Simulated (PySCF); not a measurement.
# One shape, several levels: PI3 (phosphorus triiodide)

We compute a comparison of 6 runs (HF/CRENBL, MP2/LANL2DZ, NEVPT2(2,2)/def2-SVP, CCSD/cc-pVDZ-PP, CCSD/def2-SVP, CCSD(T)/LANL2DZ) of PI3 (phosphorus triiodide). The job is set up through a Python script.

The results are computed with PySCF 2.14.0.

3 further runs of the same task are left out: 2 for a known fault of the program, 1 that didn't finish.

### 1 The molecule

PI3: 4 atoms, total charge 0, spin state singlet. SMILES: `IP(I)I`. Geometry: relaxed at GFN2-xTB.

Bond lengths: I1–P2 2.441 Å, P2–I3 2.441 Å, P2–I4 2.440 Å. Angles: I1–P2–I3 103.0°, I1–P2–I4 103.0°, I3–P2–I4 103.0°.

### 2 Localised orbitals at HF/CRENBL (density fitting, core potential) (run 1)

input.py reads:

```python
import numpy
from pyscf import gto, scf, lo
from pyscf import df

system = gto.M(
    atom='''
I
P 1 2.441161
I 2 2.441298 1 103.00132
I 2 2.440472 1 103.0169 3 106.87724
''',
    basis='crenbl',
    verbose=3,
    ecp='crenbl',
    max_memory=1860,
)

hf = scf.RHF(system)
hf = hf.density_fit(auxbasis=df.aug_etb(system, beta=2.0))
hf.kernel()

e_tot = hf.e_tot
print(f'total energy: {e_tot:.8f} hartree')
occ = hf.mo_coeff[:, 0:system.nelec[0]]
loc = lo.Boys(system, occ).kernel()
r1 = numpy.einsum('xij,ip,jp->px', system.intor('int1e_r'), loc, loc)
spread = numpy.einsum('ij,ip,jp->p', system.intor('int1e_r2'), loc, loc) - (r1 ** 2).sum(1)
centres = r1 * 0.529177
print('orbital  centre (A)  spread (bohr^2)')
for i, (c, s) in enumerate(zip(centres, spread), 1):
    print('%3d %9.4f %9.4f %9.4f %9.4f' % (i, *c, s))
```

Started as:

```sh
$ OMP_NUM_THREADS=1 python input.py
```

Output:

```text
converged SCF energy = -335.276410195913
total energy: -335.27641020 hartree
orbital  centre (A)  spread (bohr^2)
  1   -0.0455    0.0015   -0.0012    1.2915
  2    3.0155   -2.3081   -0.6764    1.1582
  3    2.9713    0.0106    2.4160    1.1578
  4    2.9718   -2.3080   -0.7113    1.1579
  5    0.0320   -0.0009    0.0009    1.0658
  6    3.0150   -0.0228    2.4060    1.1582
  7    3.0103   -2.2905   -0.7149    1.1145
  8    0.0147   -0.0147    0.0106    1.0291
  9    3.0098    0.0191    2.4004    1.1145
 10    3.0229   -2.2266   -0.6215    1.5325
 11    2.9171   -2.2264   -0.7063    1.5308
 12   -0.0909   -0.5367   -0.0827    4.0278
 13    0.0167    0.0154   -0.0112    1.0349
 14    3.0225   -0.0518    2.3122    1.5325
 15    2.9167    0.0296    2.3365    1.5306
 16    1.1988   -0.0365    0.0270    5.7381
 17    2.6953   -1.1748   -0.3191    5.7471
 18    2.6952   -0.0357    1.2174    5.7509
 19    2.6540    0.3611   -0.2676    4.8688
 20    2.6588   -2.6287   -0.2731    4.6762
 21    2.6579   -0.5016    2.5956    4.6761
 22   -0.0607    0.0845   -0.5506    4.1053
 23   -0.0915   -0.0882    0.5363    4.0297
 24    3.6213   -2.2375   -0.6203    4.7534
 25   -0.0610    0.5500    0.0898    4.1063
 26    3.6208   -0.0565    2.3224    4.7531
 27    2.7808    0.5839    2.5164    4.7537
 28    2.7809   -2.2377   -1.2889    4.7542
```

It took 3.3 s on 1 thread of Intel Xeon at 2.70GHz, shared host; peak memory 0.14 GiB.

### 3 The energy at MP2/LANL2DZ (density fitting with def2-universal-jkfit, core potential) (run 2)

mol.sdf reads:

```

     RDKit          3D

  4  3  0  0  0  0  0  0  0  0999 V2000
    0.7379    0.2585    2.0794 I   0  0  0  0  0  0  0  0  0  0  0  0
    0.7035   -0.0475   -0.3422 P   0  0  0  0  0  0  0  0  0  0  0  0
   -0.7328   -2.0006   -0.6287 I   0  0  0  0  0  0  0  0  0  0  0  0
   -0.7086    1.7896   -1.1085 I   0  0  0  0  0  0  0  0  0  0  0  0
  2  1  1  0
  3  2  1  0
  4  2  1  0
M  END
$$$$
```

job.py reads:

```python
from pyscf import gto, mp
from rdkit import Chem

rd = Chem.MolFromMolFile('mol.sdf', removeHs=False, sanitize=False)
xyz = rd.GetConformer().GetPositions()
geom = [(a.GetSymbol(), tuple(x)) for a, x in zip(rd.GetAtoms(), xyz)]
for s, x in geom:
    print('%-2s %12.6f %12.6f %12.6f' % (s, *x))

molecule = gto.M(
    atom=geom,
    basis='lanl2dz',
    ecp={'I': 'lanl2dz', 'P': 'lanl2dz'},
    verbose=3,
    charge=0,
    symmetry=True,
    max_memory=1860,
)

mf = molecule.RHF()
mf = mf.density_fit(auxbasis='def2-universal-jkfit')
mf.level_shift = 0.1
mf.conv_tol = 1e-10
mf.kernel()

pt = mp.MP2(mf).run()
energy = pt.e_tot
print(f'total energy: {energy:.8f} hartree')
dip = mf.dip_moment()
pop, q = mf.mulliken_pop()
```

Started as:

```sh
$ OMP_NUM_THREADS=1 python job.py
```

Output:

```text
I      0.737900     0.258500     2.079400
P      0.703500    -0.047500    -0.342200
I     -0.732800    -2.000600    -0.628700
I     -0.708600     1.789600    -1.108500
converged SCF energy = -39.772171670019
E(DFRMP2) = -39.8818209336487  E_corr = -0.109649263629763
E(SCS-DFRMP2) = -39.8848716230177  E_corr = -0.112699952998766
total energy: -39.88182093 hartree
Dipole moment(X, Y, Z, Debye): -0.47207,  0.03428,  0.22863
 ** Mulliken pop  **
pop of  0 I 5s            0.73072
pop of  0 I 6s            1.25373
pop of  0 I 5px           1.05121
pop of  0 I 5py           1.04396
pop of  0 I 5pz           0.68723
pop of  0 I 6px           0.91848
pop of  0 I 6py           0.90385
pop of  0 I 6pz           0.37920
pop of  1 P 3s            0.93185
pop of  1 P 4s            1.00759
pop of  1 P 3px           0.59641
pop of  1 P 3py           0.47611
pop of  1 P 3pz           0.50409
pop of  1 P 4px           0.67230
pop of  1 P 4py           0.42442
pop of  1 P 4pz           0.48224
pop of  2 I 5s            0.73073
pop of  2 I 6s            1.25373
pop of  2 I 5px           0.93557
pop of  2 I 5py           0.80346
pop of  2 I 5pz           1.04332
pop of  2 I 6px           0.73271
pop of  2 I 6py           0.56286
pop of  2 I 6pz           0.90606
pop of  3 I 5s            0.73073
pop of  3 I 6s            1.25373
pop of  3 I 5px           0.93978
pop of  3 I 5py           0.83457
pop of  3 I 5pz           1.00826
pop of  3 I 6px           0.73874
pop of  3 I 6py           0.60323
pop of  3 I 6pz           0.85915
 ** Mulliken atomic charges  **
charge of    0I =      0.03162
charge of    1P =     -0.09500
charge of    2I =      0.03157
charge of    3I =      0.03182
```

Run time: 1.5 s. Hardware: 1 thread of Intel Xeon at 2.70GHz, shared host; peak memory 0.17 GiB.

Runs 3 to 5 aren't shown in full; the table further down has their settings and results.

### 4 A single-point energy at CCSD(T)/LANL2DZ (core potential, Cartesian functions) (run 6)

mol.xyz reads:

```xyz
4

I      0.737850     0.258540     2.079430
P      0.703540    -0.047490    -0.342230
I     -0.732840    -2.000610    -0.628710
I     -0.708550     1.789560    -1.108490
```

job.py reads:

```python
from pyscf import gto, scf, cc

system = gto.Mole()
system.atom = 'mol.xyz'
system.ecp = 'lanl2dz'
system.spin = 0
system.verbose = 3
system.basis = 'lanl2dz'
system.max_memory = 1860
system.cart = True
system.build()

mf = system.RHF()
mf.DIIS = scf.EDIIS
mf.damp = 0.2
mf.diis_start_cycle = 8
mf.kernel()

mycc = cc.CCSD(mf)
mycc.kernel()
e_t = mycc.ccsd_t()
e_tot = mycc.e_tot + e_t
print('Final energy', e_tot)
dip = mf.dip_moment()
pop, q = mf.mulliken_pop()
```

Started as:

```sh
$ OMP_NUM_THREADS=1 python job.py
```

Output:

```text
converged SCF energy = -39.7722140313058
E(CCSD) = -39.90143798606376  E_corr = -0.1292239547579581
CCSD(T) correction = -0.00349143612093273
Final energy -39.90492942218469
Dipole moment(X, Y, Z, Debye): -0.47207,  0.03460,  0.22834
 ** Mulliken pop  **
pop of  0  I 5s           0.73073
pop of  0  I 6s           1.25373
pop of  0  I 5px          1.05120
pop of  0  I 5py          1.04396
pop of  0  I 5pz          0.68721
pop of  0  I 6px          0.91849
pop of  0  I 6py          0.90386
pop of  0  I 6pz          0.37921
pop of  1  P 3s           0.93187
pop of  1  P 4s           1.00761
pop of  1  P 3px          0.59639
pop of  1  P 3py          0.47614
pop of  1  P 3pz          0.50408
pop of  1  P 4px          0.67227
pop of  1  P 4py          0.42441
pop of  1  P 4pz          0.48224
pop of  2  I 5s           0.73073
pop of  2  I 6s           1.25373
pop of  2  I 5px          0.93556
pop of  2  I 5py          0.80345
pop of  2  I 5pz          1.04332
pop of  2  I 6px          0.73270
pop of  2  I 6py          0.56288
pop of  2  I 6pz          0.90607
pop of  3  I 5s           0.73073
pop of  3  I 6s           1.25373
pop of  3  I 5px          0.93979
pop of  3  I 5py          0.83459
pop of  3  I 5pz          1.00826
pop of  3  I 6px          0.73872
pop of  3  I 6py          0.60320
pop of  3  I 6pz          0.85913
 ** Mulliken atomic charges  **
charge of    0I =      0.03161
charge of    1P =     -0.09501
charge of    2I =      0.03155
charge of    3I =      0.03184
```

It took 3.9 s on 1 thread of Intel Xeon at 2.70GHz, shared host; peak memory 0.13 GiB.

### 5 Overview of the runs

| run | level | task | core potential | energy (Eh) | dipole moment (D) of the reference | HOMO energy (eV) | LUMO energy (eV) | wall time |
| --- | --- | --- | --- | --- | --- | --- | --- | --- |
| 1 | HF/CRENBL (density fitting, core potential) | localise | crenbl | -335.276410 | 0.16 | -9.66 | -0.38 | 3.3 s |
| 2 | MP2/LANL2DZ (density fitting with def2-universal-jkfit, core potential) | energy | lanl2dz | -39.881821 | 0.53 | -9.65 | -0.66 | 1.5 s |
| 3 | NEVPT2(2,2)/def2-SVP (core potential) | energy | def2-svp | -1231.152034 | 0.04 | -9.50 | 0.28 | 73 s |
| 4 | CCSD/cc-pVDZ-PP (core potential) | energy | cc-pvdz-pp | -1225.238500 | 0.00 | -9.47 | 0.27 | 39 s |
| 5 | CCSD/def2-SVP (core potential) | energy | def2-svp | -1231.124807 | 0.04 | -9.50 | 0.28 | 54 s |
| 6 | CCSD(T)/LANL2DZ (core potential, Cartesian functions) | energy | lanl2dz | -39.904929 | 0.53 | -9.65 | -0.66 | 3.9 s |

### 6 Outcome

```
                                    quantity         value
                         run 6: total energy  -39.90493 Eh
 run 6: dipole moment (Hartree–Fock density)        0.53 D
  run 6: HOMO energy (Hartree–Fock orbitals)      -9.65 eV
  run 6: LUMO energy (Hartree–Fock orbitals)      -0.66 eV
run 6: HOMO–LUMO gap (Hartree–Fock orbitals)       8.99 eV
                   run 6: correlation energy    -132.7 mEh
                       run 6: (T) correction     -3.49 mEh
                        run 6: T1 diagnostic         0.012
```

All runs together took 2.9 min, the longest 73 s.
